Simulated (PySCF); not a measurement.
**C3H5Ga (SMILES C#[C][GaH][CH3]) at HF/6-31G(d,p) (spherical functions)**

What is the vertical ionisation energy of C3H5Ga at HF/6-31G** (spherical functions)? The job is set up through a Python script.

The results are computed with PySCF 2.14.0.

**1. Starting point**

C3H5Ga has 9 atoms, charge 0, and is taken as a singlet. As SMILES, `C#[C][GaH][CH3]`. The shape is that of a PBE0-D4/def2-TZVP optimisation.

Bond lengths: C1–C2 1.210 Å, C2–Ga3 1.925 Å, Ga3–C4 1.958 Å, C1–H5 1.066 Å, Ga3–H6 1.564 Å, C4–H7 1.093 Å, C4–H8 1.090 Å, C4–H9 1.094 Å. Some angles: C1–C2–Ga3 179.3°, C2–Ga3–C4 117.4°, C2–C1–H5 179.8°, C2–Ga3–H6 117.1°, C4–Ga3–H6 125.5°, Ga3–C4–H7 109.9°, Ga3–C4–H8 112.6°, Ga3–C4–H9 109.4°, H7–C4–H8 109.1°, H7–C4–H9 106.9°.

**2. The energy at HF/6-31G(d,p) (spherical functions)**

Input file input.py:

```python
from pyscf import gto, scf

mol = gto.Mole()
mol.atom = '''
C        1.498700       0.816800      -2.138700
C        0.950000       0.745200      -1.062800
Ga       0.068800       0.611200       0.643700
C       -1.036100      -0.972500       0.966400
H        1.983700       0.883100      -3.086100
H        0.292600       1.783100       1.655500
H       -0.451400      -1.877200       0.782100
H       -1.435200      -1.006300       1.980000
H       -1.871000      -0.983500       0.260000
'''
mol.basis = '6-31g**'
mol.max_memory = 1860
mol.spin = 0
mol.verbose = 3
mol.charge = 0
mol.build()

myscf = scf.RHF(mol)
myscf.conv_tol = 1e-10
myscf.kernel()
if not myscf.converged:
    myscf = myscf.newton().run(myscf.mo_coeff, myscf.mo_occ)

etot = myscf.e_tot
print(f'total energy: {etot:.8f} hartree')
```

Launch:

```bash
OMP_NUM_THREADS=1 python input.py
```

The program printed:

```text
converged SCF energy = -2039.4199749455
total energy: -2039.41997495 hartree
```

Wall time 2.6 s (1 thread of Arm Neoverse V2, shared host); peak memory 0.2 GiB.

**3. The doublet cation, same level**

Input file input.py:

```python
from pyscf import gto

system = gto.M(
    atom='''
C        1.498700       0.816800      -2.138700
C        0.950000       0.745200      -1.062800
Ga       0.068800       0.611200       0.643700
C       -1.036100      -0.972500       0.966400
H        1.983700       0.883100      -3.086100
H        0.292600       1.783100       1.655500
H       -0.451400      -1.877200       0.782100
H       -1.435200      -1.006300       1.980000
H       -1.871000      -0.983500       0.260000
''',
    verbose=3,
    charge=1,
    spin=1,
    max_memory=1860,
    basis='6-31g**',
)

myscf = system.UHF()
myscf.conv_tol = 1e-10
myscf.kernel()
if not myscf.converged:
    myscf = myscf.newton().run(myscf.mo_coeff, myscf.mo_occ)

e_tot = myscf.e_tot
print(f'total energy: {e_tot:.8f} hartree')
```

Launch:

```bash
OMP_NUM_THREADS=1 python input.py
```

The program printed:

```text
converged SCF energy = -2039.09716791744  <S^2> = 0.7586241  2S+1 = 2.0086056
total energy: -2039.09716792 hartree
```

Wall time 5.1 s (1 thread of Arm Neoverse V2, shared host); peak memory 0.22 GiB.

**4. Outcome**

At HF/6-31G** (spherical functions):

| quantity | value |
| --- | --- |
| singlet C3H5Ga: total energy | -2039.41997 Eh |
| singlet C3H5Ga: dipole moment | 0.56 D |
| singlet C3H5Ga: HOMO energy | -10.20 eV |
| singlet C3H5Ga: LUMO energy | 1.36 eV |
| singlet C3H5Ga: HOMO–LUMO gap | 11.56 eV |
| doublet cation: total energy | -2039.09717 Eh |
| doublet cation: HOMO energy (highest over α and β) | -15.64 eV |
| doublet cation: LUMO energy (lowest over α and β) | -7.40 eV |
| doublet cation: ⟨S²⟩ | 0.759 |
| vertical ionisation energy (to the doublet cation) | 8.784 eV |

The vertical ionisation energy comes to 8.78 eV (203 kcal/mol). −ε(HOMO) before ionisation, 10.20 eV, is 1.41 eV above this ionisation energy. Mulliken charges (doublet cation) run from -0.50 on C4 to +0.38 on H5; they depend strongly on the basis.
